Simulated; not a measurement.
# C: a trial structure relaxed, part 2 of 4

Aim: relax a trial structure of C and see where it ends.

DFT PBE, scalar-relativistic, plane waves, PAW. The steps go on from the part before.

### Step 3. A loose first relaxation

Input file input.yaml:

```yaml
crystal:
  lattice:
    - [4.19141232, 0.0, 0.0]
    - [-2.09570616, 3.62986955, 0.0]
    - [0.0, 0.0, 3.7967124]
  atoms:
    - { symbol: C, position: [0.36672977, 0.29688742, 0.64940799] }
    - { symbol: C, position: [0.70311258, 0.06984235, 0.31607466] }
    - { symbol: C, position: [0.93015765, 0.63327023, 0.98274133] }
    - { symbol: C, position: [0.63327023, 0.70311258, 0.14940799] }
    - { symbol: C, position: [0.29688742, 0.93015765, 0.81607466] }
    - { symbol: C, position: [0.06984235, 0.36672977, 0.48274133] }
    - { symbol: C, position: [0.06984235, 0.70311258, 0.35059201] }
    - { symbol: C, position: [0.29688742, 0.36672977, 0.01725867] }
    - { symbol: C, position: [0.63327023, 0.93015765, 0.68392534] }
    - { symbol: C, position: [0.93015765, 0.29688742, 0.85059201] }
    - { symbol: C, position: [0.70311258, 0.63327023, 0.51725867] }
    - { symbol: C, position: [0.36672977, 0.06984235, 0.18392534] }
basis:
  ecutwfc: 420
kpoints:
  mp_grid: { grid: [6, 6, 4] }
hamiltonian:
  xc: pbe
scf:
  occupations: { method: gaussian, width: 0.1 }
  lower_state_search: "off"
output:
  forces: true
  stress: true
  eigenvalues: true
relax:
  adjacent_minimum: "off"
  f_tol: 0.04
  max_steps: 70
  cell: { stress_tol: 0.4 }
```

Run with:

```console
> dft run input.yaml --threads 1 --pin off --max-ram 2560MiB --backend cpu --events-out ev --progress --plain --runs-dir out
```

Output:

```text
Warning: RAYON_NUM_THREADS=1 ignored (pool sized by the plan → 1); use --threads N
Engine: dft, aarch64-unknown-linux-gnu
Pseudopotentials: kind: paw
Pseudopotential: C, paw, valence charge 4, recommended cutoff 420 eV (normal), C.paw
Functional definition: PBE
  parameter kappa = 0.804
  parameter beta = 0.06672455060314922
  exchange = pbe_x(kappa = kappa, mu = beta*pi^2/3)
  correlation = pbe_c(beta = beta)
Crystal: 12 atoms, lattice volume = 57.764 Å³
Basis set: ecut = 420 eV, 1135 PW (Γ), exchange–correlation on 60×60×54 points (8 copies of the dense FFT grid, shifted against one another)
Bands: 36, of which v1, the nominal top of the filled ones, is band 24 counted from 1 (23 counted from 0)
Symmetry: 12 space group operations
Space group: P6522 (ITA 179), of the structure as read, at distance tolerance 3.9e-5 Å
k-points: 21 of 144 (time reversal used)
Non-local potential: C, projectors of the file, l = 0: 2, l = 1: 2, l = 2: 1
PAW form: soft (Blöchl's): semilocal exchange-correlation on the pseudo side does not see the compensation charge
PAW one-centre angular grid: C, 110 points (default); XC on 64 Gauss nodes
Initial density: superposition of atomic densities (neutral atoms: chi_scale 0, normalization atom), corrected by the library's trained network
Initial wavefunctions: pseudopotential atomic-orbital guess
Functional: x = pbe(κ = 0.804, μ = 0.2195149727645171), c = pbe(β = 0.06672455060314922)
SCF iter   1: F=—  HF=-2988.522238 eV  |F-HF|=—  |Δ(HF+E_count)|=         —  Δρ=1.48e-2  dr2=7.87e-2  ethr=1.77e-3  ⟨swp⟩=5.4  Hψ=3521  notcnv=0  defer=37
preconditioner: auto → Resta (q_TF=auto, 2.645 Å⁻¹)  ε∞=5.1  [insulator: Δε(μ)=1.795 eV  Ē_g=16.678 eV  σ=0.100 eV  W_gap=1.00  n_scr=20 (ndim 8)  ℏωp=33.8 eV  f_vac=0.000  D(μ)=0.00/eV (n_scr^D=0)  ε∞_Penn≈5.1]
SCF iter   2: F=—  HF=-2988.508270 eV  |F-HF|=—  |Δ(HF+E_count)|=   1.40e-2  Δρ=8.08e-3  dr2=2.21e-2  ethr=1.64e-4  ⟨swp⟩=1.0  Hψ=924  notcnv=0  defer=44
SCF iter   3: F=—  HF=-2988.503851 eV  |F-HF|=—  |Δ(HF+E_count)|=   4.42e-3  Δρ=7.27e-4  dr2=1.41e-4  ethr=4.60e-5  ⟨swp⟩=2.0  Hψ=1005  notcnv=0  defer=44
SCF iter   4: F=—  HF=-2988.503877 eV  |F-HF|=—  |Δ(HF+E_count)|=   2.60e-5  Δρ=9.22e-5  dr2=4.56e-6  ethr=2.94e-7  ⟨swp⟩=2.0  Hψ=1109  notcnv=0  defer=44
SCF iter   5: F=—  HF=-2988.503874 eV  |F-HF|=—  |Δ(HF+E_count)|=   3.05e-6  Δρ=2.92e-5  dr2=2.72e-7  ethr=9.49e-9  ⟨swp⟩=2.4  Hψ=1047  notcnv=0  defer=44
SCF iter   6: F=-2988.503874 eV  HF=-2988.503874 eV  |F-HF|=9.07e-10  |Δ(HF+E_count)|=   9.83e-8  Δρ=2.72e-6  dr2=2.07e-9  ethr=2.08e-10  ⟨swp⟩=10.0  Hψ=3643  notcnv=0
SCF 1 converged in 6 iterations: F = -2988.503874 eV  dr2 = 2.07e-9
relax step   1: F+E_penalty+E_count = -2988.50387382 eV  Δ(F+E_penalty+E_count) = +0.000e0 eV  max|allowed force component| = 1.264e0 eV/Å  Δτ_max = 0.0000 Å  P = +97.236 GPa  Ω = 57.764 Å³  (6 SCF iters, dr2 threshold 1.00e-7 eV, accepted)
Crystal: 12 atoms, lattice volume = 63.217 Å³
Basis set: ecut = 420 eV, 1231 PW (Γ), exchange–correlation on 60×60×54 points (8 copies of the dense FFT grid, shifted against one another)
Initial density: handed on by an earlier stage of this run
Initial wavefunctions: those handed on with the density
iter 1 solved again at ethr=4.74e-4 eV; its pass at ethr=3.10e-3 eV (dr2=2.28e-1 eV) is discarded
SCF iter   1: F=—  HF=-2991.370610 eV  |F-HF|=—  |Δ(HF+E_count)|=         —  Δρ=2.24e-2  dr2=2.24e-1  ethr=4.74e-4  ⟨swp⟩=1.9  Hψ=4235  notcnv=0
preconditioner: auto → Resta (q_TF=auto, 2.606 Å⁻¹)  ε∞=5.2  [insulator: Δε(μ)=1.664 eV  Ē_g=15.832 eV  σ=0.100 eV  W_gap=1.00  n_scr=20 (ndim 8)  ℏωp=32.4 eV  f_vac=0.000  D(μ)=0.00/eV (n_scr^D=0)  ε∞_Penn≈5.2]
SCF iter   2: F=—  HF=-2991.327649 eV  |F-HF|=—  |Δ(HF+E_count)|=   4.30e-2  Δρ=1.24e-2  dr2=7.11e-2  ethr=4.67e-4  ⟨swp⟩=1.0  Hψ=757  notcnv=0
SCF iter   3: F=—  HF=-2991.309128 eV  |F-HF|=—  |Δ(HF+E_count)|=   1.85e-2  Δρ=1.19e-3  dr2=4.61e-4  ethr=1.48e-4  ⟨swp⟩=3.0  Hψ=1482  notcnv=0
SCF iter   4: F=—  HF=-2991.309557 eV  |F-HF|=—  |Δ(HF+E_count)|=   4.29e-4  Δρ=1.36e-4  dr2=6.22e-6  ethr=9.61e-7  ⟨swp⟩=2.6  Hψ=1274  notcnv=0
SCF iter   5: F=-2991.309561 eV  HF=-2991.309560 eV  |F-HF|=2.75e-7  |Δ(HF+E_count)|=   3.51e-6  Δρ=2.74e-5  dr2=2.60e-7  ethr=2.50e-9  ⟨swp⟩=7.8  Hψ=3681  notcnv=0
SCF 2 converged in 5 iterations: F = -2991.309561 eV  dr2 = 2.60e-7
relax step   2: F+E_penalty+E_count = -2991.30956052 eV  Δ(F+E_penalty+E_count) = -2.806e0 eV  max|allowed force component| = 6.037e-1 eV/Å  Δτ_max = 0.0324 Å  P = +42.376 GPa  Ω = 63.217 Å³  energy of the carried Pulay correction = -3.336e-2 eV  (5 SCF iters, dr2 threshold 1.20e-6 eV, accepted)
Crystal: 12 atoms, lattice volume = 68.329 Å³
Basis set: ecut = 420 eV, 1351 PW (Γ), exchange–correlation on 60×60×54 points (8 copies of the dense FFT grid, shifted against one another)
iter 1 solved again at ethr=3.27e-4 eV; its pass at ethr=3.10e-3 eV (dr2=1.57e-1 eV) is discarded
SCF iter   1: F=—  HF=-2992.200356 eV  |F-HF|=—  |Δ(HF+E_count)|=         —  Δρ=1.72e-2  dr2=1.54e-1  ethr=3.27e-4  ⟨swp⟩=1.8  Hψ=4138  notcnv=0
preconditioner: auto → Resta (q_TF=auto, 2.572 Å⁻¹)  ε∞=5.3  [insulator: Δε(μ)=1.658 eV  Ē_g=15.023 eV  σ=0.100 eV  W_gap=1.00  n_scr=20 (ndim 8)  ℏωp=31.1 eV  f_vac=0.000  D(μ)=0.00/eV (n_scr^D=0)  ε∞_Penn≈5.3]
SCF iter   2: F=—  HF=-2992.170139 eV  |F-HF|=—  |Δ(HF+E_count)|=   3.02e-2  Δρ=9.53e-3  dr2=4.85e-2  ethr=3.20e-4  ⟨swp⟩=1.0  Hψ=756  notcnv=0
SCF iter   3: F=—  HF=-2992.157539 eV  |F-HF|=—  |Δ(HF+E_count)|=   1.26e-2  Δρ=9.80e-4  dr2=3.72e-4  ethr=1.01e-4  ⟨swp⟩=2.3  Hψ=1269  notcnv=0
SCF iter   4: F=—  HF=-2992.157879 eV  |F-HF|=—  |Δ(HF+E_count)|=   3.40e-4  Δρ=1.26e-4  dr2=7.05e-6  ethr=7.74e-7  ⟨swp⟩=2.7  Hψ=1342  notcnv=0
SCF iter   5: F=-2992.157884 eV  HF=-2992.157883 eV  |F-HF|=2.69e-7  |Δ(HF+E_count)|=   4.41e-6  Δρ=2.67e-5  dr2=3.25e-7  ethr=2.50e-9  ⟨swp⟩=7.8  Hψ=3624  notcnv=0
SCF 3 converged in 5 iterations: F = -2992.157884 eV  dr2 = 3.25e-7
relax step   3: F+E_penalty+E_count = -2992.15788360 eV  Δ(F+E_penalty+E_count) = -8.483e-1 eV  max|allowed force component| = 4.590e-1 eV/Å  Δτ_max = 0.0228 Å  P = +8.049 GPa  Ω = 68.329 Å³  energy of the carried Pulay correction = -6.202e-2 eV  (5 SCF iters, dr2 threshold 1.20e-6 eV, accepted)
[... 10 lines left out ...]
relax step   4: F+E_penalty+E_count = -2992.00124154 eV  Δ(F+E_penalty+E_count) = +1.566e-1 eV  max|allowed force component| = 9.804e-1 eV/Å  Δτ_max = 0.0530 Å  P = +7.952 GPa  Ω = 70.272 Å³  energy of the carried Pulay correction = -7.232e-2 eV  (5 SCF iters, dr2 threshold 1.20e-6 eV, rejected (line search))
[... 12 lines left out ...]
relax step   5: F+E_penalty+E_count = -2992.25258897 eV  Δ(F+E_penalty+E_count) = -9.471e-2 eV  max|allowed force component| = 1.472e-1 eV/Å  Δτ_max = 0.0131 Å  P = +3.681 GPa  Ω = 69.423 Å³  energy of the carried Pulay correction = -6.786e-2 eV  (7 SCF iters, accepted)
[... 9 lines left out ...]
relax step   6: F+E_penalty+E_count = -2992.26953194 eV  Δ(F+E_penalty+E_count) = -1.694e-2 eV  max|allowed force component| = 3.510e-3 eV/Å  Δτ_max = 0.0086 Å  P = +0.401 GPa  Ω = 70.274 Å³  energy of the carried Pulay correction = -7.233e-2 eV  (5 SCF iters, dr2 threshold 1.20e-6 eV, accepted)
[... 7 lines left out ...]
relax step   7: F+E_penalty+E_count = -2992.26921720 eV  Δ(F+E_penalty+E_count) = +3.147e-4 eV  max|allowed force component| = 1.314e-3 eV/Å  Δτ_max = 0.0002 Å  P = +0.008 GPa  Ω = 70.357 Å³  energy of the carried Pulay correction = -7.276e-2 eV  (3 SCF iters, dr2 threshold 5.74e-7 eV, accepted)
[... 10 lines left out ...]
relax step   8: F+E_penalty+E_count = -2992.45420230 eV  Δ(F+E_penalty+E_count) = -1.850e-1 eV  max|allowed force component| = 1.175e-2 eV/Å  Δτ_max = 0.0000 Å  P = +3.213 GPa  Ω = 70.357 Å³  stress off target by 3.51e0 GPa  SCF on the basis re-selected at this cell (its energy is not comparable with the rows above)  (5 SCF iters)
[... 9 lines left out ...]
relax step   9: F+E_penalty+E_count = -2992.45677006 eV  Δ(F+E_penalty+E_count) = -2.568e-3 eV  max|allowed force component| = 7.002e-3 eV/Å  Δτ_max = 0.0015 Å  P = +0.163 GPa  Ω = 70.996 Å³  energy of the carried Pulay correction = -4.044e-3 eV  (4 SCF iters, dr2 threshold 1.20e-6 eV, accepted)
iter 1 solved again at ethr=2.56e-8 eV; its pass at ethr=3.10e-3 eV (dr2=1.23e-5 eV) is discarded
SCF iter   1: F=—  HF=-2992.461280 eV  |F-HF|=—  |Δ(HF+E_count)|=         —  Δρ=8.46e-5  dr2=8.01e-7  ethr=2.56e-8  ⟨swp⟩=3.8  Hψ=5503  notcnv=0
preconditioner: auto → Resta (q_TF=auto, 2.556 Å⁻¹)  ε∞=5.4  [insulator: Δε(μ)=1.585 eV  Ē_g=14.567 eV  σ=0.100 eV  W_gap=1.00  n_scr=20 (ndim 8)  ℏωp=30.5 eV  f_vac=0.000  D(μ)=0.00/eV (n_scr^D=0)  ε∞_Penn≈5.4]
SCF iter   2: F=—  HF=-2992.461235 eV  |F-HF|=—  |Δ(HF+E_count)|=   4.51e-5  Δρ=4.52e-5  dr2=2.23e-7  ethr=1.67e-9  ⟨swp⟩=2.1  Hψ=1173  notcnv=0
SCF iter   3: F=-2992.461235 eV  HF=-2992.461235 eV  |F-HF|=1.24e-9  |Δ(HF+E_count)|=   3.91e-7  Δρ=2.17e-6  dr2=2.47e-9  ethr=1.60e-11  ⟨swp⟩=5.0  Hψ=3467  notcnv=0
SCF 10 converged in 3 iterations: F = -2992.461235 eV  dr2 = 2.47e-9
relax step  10: F+E_penalty+E_count = -2992.46123528 eV  Δ(F+E_penalty+E_count) = -4.465e-3 eV  max|allowed force component| = 6.768e-3 eV/Å  Δτ_max = 0.0000 Å  P = +0.190 GPa  Ω = 70.996 Å³  stress off target by 2.46e-1 GPa  SCF on the basis re-selected at this cell (its energy is not comparable with the rows above)  (3 SCF iters)
basis re-selected at this cell: Δ(F+E_penalty+E_count) = -4.465e-3 eV, ΔP = +0.027 GPa vs the last step (what re-selecting the basis moved, of the pressure what is left beyond the Pulay correction that the steps carried, after the strain that the cell walked since its last selection, with what the two solves' SCF thresholds leave and, on support functions, any second-order correction that the steps lacked; it is no measure of the basis error at this ecutwfc). This SCF's stress stands 2.46e-1 GPa from its target on what of the cell is left free (relax.cell.stress_tol is 4.00e-1 GPa) and its largest allowed force component is 6.77e-3 eV/Å (relax.f_tol is 4.00e-2 eV/Å): within both
SCF converged after 3 iterations
Free energy (F): -2992.461235 eV
Harris-Foulkes:  -2992.461235 eV  (|F-HF|=1.24e-9)
Internal energy: -2992.461235 eV  (E = F + TS)
E sigma→0 (E₀):  -2992.461235 eV
Fermi energy:    13.973469 eV
--- Per-component energies (eV) ---
  E_band       = 198.389634
  E_kinetic    = 1080.394564
  E_local      = -734.895652  (includes V_loc(G=0)·N_el)
  E_nonlocal   = 320.161744
  E_hartree    = 161.908109
  E_xc         = -577.221739
  E_vxc        = -716.248338  (∫ρ·V_xc dr)
  E_paw        = -1186.628539  (= ΣΔE_a)
  E_vpaw       = -74.839864  (= ΣTr[D̂ρ^β])
  E_aug_tail   = 0.000087  (compensation charges beyond the density's cutoff)
  E_ewald      = -2056.179809
  E_smearing   = -0.000000  (= −TS)
  E_closure    = -0.000000  (closes the sum)
  Σ components = -2992.461235   (vs F -2992.461235, Δ=0.00e0)
--- Forces (eV/Å), atoms counted from 1 ---
  atom   1  C     -0.00415324     0.00315317     0.00676793
  atom   2  C     -0.00065411    -0.00517339     0.00676793
  atom   3  C      0.00480734     0.00202022     0.00676793
  atom   4  C      0.00415324    -0.00315317     0.00676793
  atom   5  C      0.00065411     0.00517339     0.00676793
  atom   6  C     -0.00480734    -0.00202022     0.00676793
  atom   7  C     -0.00415324    -0.00315317    -0.00676793
  atom   8  C      0.00480734    -0.00202022    -0.00676793
  atom   9  C     -0.00065411     0.00517339    -0.00676793
  atom  10  C      0.00415324     0.00315317    -0.00676793
  atom  11  C     -0.00480734     0.00202022    -0.00676793
  atom  12  C      0.00065411    -0.00517339    -0.00676793
  max |Σ_I F_I| component: 1.91e-17 eV/Å
--- Stress (GPa, compression-positive) ---
        0.246087      -0.000000      -0.000000
        0.000000       0.246087      -0.000000
       -0.000000      -0.000000       0.079314
  P = ⅓ Tr σ = 0.1905 GPa (1.905 kbar)
--- Band table (eV; the first three rows and the last of 21) ---
  k-point 0: bands = ["-8.7548", "-3.4879", "-3.4879", "-2.1653", "-2.1653", "0.2957", "0.2957", "1.4645", "1.6919", "3.5330", "4.6084", "4.6808", "4.6808", "5.2238", "5.2238", "5.4894", "6.6126", "7.9395", "7.9395", "9.9470", "9.9470", "12.3907", "12.3907", "13.1865", "15.4916", "15.4916", "16.8112", "16.8112", "19.4570", "19.4570", "19.7441", "20.0729", "20.3383", "20.3383", "21.9700", "22.0167"]
  k-point 1: bands = ["-8.3518", "-5.3789", "-2.2198", "-1.9711", "-1.7149", "-0.1847", "1.0755", "1.3916", "1.4592", "2.4025", "2.4520", "4.4094", "4.4410", "5.4925", "6.6218", "6.6686", "7.1295", "8.5648", "8.6178", "10.0155", "11.2171", "11.7511", "12.1515", "12.8245", "15.4474", "16.2538", "17.1079", "17.5551", "18.3395", "18.5169", "19.5627", "20.7820", "20.8238", "20.9092", "21.0700", "21.1022"]
  k-point 2: bands = ["-7.1756", "-7.1756", "-1.6278", "-1.6278", "-0.5601", "-0.5601", "0.4972", "0.4972", "1.1196", "1.1196", "3.5200", "3.5200", "5.0014", "5.0014", "7.5393", "7.5393", "8.1891", "8.1891", "9.9159", "9.9159", "11.4195", "11.4195", "12.1706", "12.1706", "16.9696", "16.9696", "17.3124", "17.3124", "18.6824", "18.6824", "19.4796", "19.4796", "20.0971", "20.0971", "20.3797", "20.3797"]
  k-point 20: bands = ["-5.7036", "-5.7036", "-4.6781", "-4.6781", "-2.6717", "-2.6717", "3.0337", "3.0337", "3.3968", "3.3968", "3.4988", "3.4988", "7.5876", "7.5876", "7.8487", "7.8487", "8.2675", "8.2675", "9.1256", "9.1256", "10.3882", "10.3882", "10.4354", "10.4354", "15.1975", "15.1975", "16.1112", "16.1112", "18.1004", "18.1004", "19.6451", "19.6451", "20.6515", "20.6515", "21.2316", "21.2316"]
--- Relaxed structure (8 steps of the walk, 7 accepted, 2 SCFs on fresh bases) ---
  F+E_penalty+E_count = -2992.46123528 eV   max|allowed force component| = 6.768e-3 eV/Å   (the final SCF, on the basis selected at the relaxed cell)
  cell:  # Å, volume = 70.9955 Å³
    - [4.4495094210140325, 4.524527914987718e-34, -5.568649741523345e-34]
    - [-2.2247547105070162, 3.8533881929763414, 1.7930278313391515e-33]
    - [2.0177028554174303e-33, 1.6472652218056367e-33, 4.140722637081451]
  atoms:
    - { symbol: C, position: [0.36922459434108856, 0.31169527134545433, 0.6580256574047825] }
    - { symbol: C, position: [0.6883047286545456, 0.05752932299563419, 0.32469232407144916] }
    - { symbol: C, position: [0.9424706770043657, 0.6307754056589114, 0.9913589907381157] }
    - { symbol: C, position: [0.6307754056589115, 0.6883047286545456, 0.15802565740478244] }
    - { symbol: C, position: [0.31169527134545433, 0.9424706770043658, 0.8246923240714491] }
    - { symbol: C, position: [0.05752932299563415, 0.36922459434108845, 0.4913589907381158] }
    - { symbol: C, position: [0.05752932299563407, 0.6883047286545456, 0.34197434259521753] }
    - { symbol: C, position: [0.3116952713454543, 0.36922459434108845, 0.008641009261884209] }
    - { symbol: C, position: [0.6307754056589117, 0.9424706770043658, 0.6753076759285509] }
    - { symbol: C, position: [0.9424706770043656, 0.31169527134545433, 0.8419743425952176] }
    - { symbol: C, position: [0.6883047286545457, 0.6307754056589114, 0.5086410092618842] }
    - { symbol: C, position: [0.36922459434108856, 0.05752932299563419, 0.17530767592855087] }
```

Run time: 41 s. Hardware: 1 thread of Arm Neoverse V2, shared host; peak memory 0.3 GiB.

Relaxation path:

| step | E - E(step 1) (eV/cell) | largest force component (eV/Å) | pressure (GPa) | volume (Å³) |
| --- | --- | --- | --- | --- |
| 1 | 0.0000 | 1.2636 | 97.24 | 57.76 |
| 2 | -2.8057 | 0.6037 | 42.38 | 63.22 |
| 3 | -3.6540 | 0.4590 | 8.05 | 68.33 |
| 4 | -3.4974 | 0.9804 | 7.95 | 70.27 |
| 5 | -3.7487 | 0.1472 | 3.68 | 69.42 |
| 6 | -3.7657 | 0.0035 | 0.40 | 70.27 |
| 7 | -3.7653 | 0.0013 | 0.01 | 70.36 |
| 8 | -3.9503 | 0.0117 | 3.21 | 70.36 |
| 9 | -3.9529 | 0.0070 | 0.16 | 71.00 |
| 10 | -3.9574 | 0.0068 | 0.19 | 71.00 |

Step 1 is the start. Steps 8, 10 each repeat the geometry before them on a plane-wave basis chosen anew, so the energy can jump there without any move. Step 4 was tried and not accepted.

|  | before | after | change |
| --- | --- | --- | --- |
| a (Å) | 4.191 | 4.450 | +6.2 % |
| b (Å) | 4.191 | 4.450 | +6.2 % |
| c (Å) | 3.797 | 4.141 | +9.1 % |
| volume (Å³/atom) | 4.81 | 5.92 | +22.9 % |
| shortest distance (Å) | 1.486 | 1.518 | +2.2 % |
| space group (0.01 Å) | P6_522 | P6_522 | same |

Forces and stress were held to the start's 12 operations: a distortion of lower symmetry was not tested.

[end of part 2 of 4]
